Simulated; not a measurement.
This script for a ladder of methods at one geometry of C2H2F2Si, SMILES C#C[SiH](F)F with the program, Python API holds a mistake.

`c2h2f2si_methods.py`
```python
# -*- coding: utf-8 -*-
"""One geometry of C2H2F2Si, method by method."""

from pathlib import Path

import dft as az
import numpy as np

BASIS_SET = "def2-SVP"

GEOMETRY = """
C     0.05720    0.89400    1.77200
C     0.01100    0.36710    0.70090
Si   -0.01260   -0.51370   -0.95980
F    -0.79930   -1.83040   -0.83060
F    -0.61850    0.44080   -2.07360
H    -0.00140    1.45990    2.69780
H     1.42490   -0.88570   -1.35240
"""


def main():
    geometry = az.Crystal.molecule()
    for line in GEOMETRY.strip().splitlines():
        symbol, *xyz = line.split()
        geometry = geometry.atom(symbol, [float(v) for v in xyz])

    setup = geometry.basis(gaussian=BASIS_SET)

    print("functional    E (Ha)        dipole (D)   HOMO (eV)  LUMO (eV)")
    for name in ["pbe", "pbe0", "b3lyp", "r2scan0"]:
        rep = setup.functional(name).forces().orbitals().run(threads=1, runs_dir="runs").report
        lines = Path(rep["orbitals_path"]).read_text().splitlines()
        field_of = lambda key: [line.split("=")[1].strip() for line in lines if line.startswith(key)]
        orbitals = [(27.211386 * float(e), s, float(n)) for e, s, n in zip(field_of("Ene="), field_of("Spin="), field_of("Occup="))]
        homo = max(e for e, _, n in orbitals if n > 0.5)
        lumo = min(e for e, _, n in orbitals if n < 0.5)
        dipole = 4.803205 * np.linalg.norm(rep["charge_distribution"]["dipole_moment_e_ang"])
        print(f"{name:10s} {rep['free_energy_ev'] / 27.211386246:14.6f} {dipole:9.3f} {homo:11.3f} {lumo:10.3f}")


if __name__ == "__main__":
    main()
```

```console
$ python c2h2f2si_methods.py
Traceback (most recent call last):
  File "c2h2f2si_methods.py", line 43, in <module>
    main()
    ~~~~^^
  File "c2h2f2si_methods.py", line 28, in main
    setup = geometry.basis(gaussian=BASIS_SET)
            ^^^^^^^^^^^^^^
AttributeError: 'Crystal' object has no attribute 'basis'
$ echo $?
1
```

Why does it end like this?

The fault: settings are called on the crystal, without .calculation(). Mended:

```diff
--- before
+++ after
@@ -27,3 +27,3 @@
 
-    setup = geometry.basis(gaussian=BASIS_SET)
+    setup = geometry.calculation().basis(gaussian=BASIS_SET)
```

After the fix:

Output of `python c2h2f2si_methods.py`:
```text
functional    E (Ha)        dipole (D)   HOMO (eV)  LUMO (eV)
pbe           -565.889833     1.376      -7.460     -1.242
pbe0          -565.924516     1.539      -8.795     -0.313
b3lyp         -566.354027     1.481      -8.465     -0.466
r2scan0       -566.136550     1.600      -9.010     -0.196
```

What to keep in mind:
- Total energies depend on the basis set; only differences at equal settings carry meaning.
- The geometry is a force-field or estimated start, not a minimum of this method, and the basis set is short of its limit. A lower total doesn't mark the better method: functionals have no common bound, and MP2 and coupled cluster aren't variational.
- b3lyp holds the VWN-RPA fit, as in Gaussian; the form of ORCA and Turbomole is b3lyp5.
- Levels such as HOMO and LUMO are orbital energies: with these approximate functionals they aren't the ionisation energy and electron affinity, and their gap isn't the fundamental gap.
- Wall time of the script: 22 s on 1 thread of Arm Neoverse N1 (shared host), peak memory 0.24 GiB.
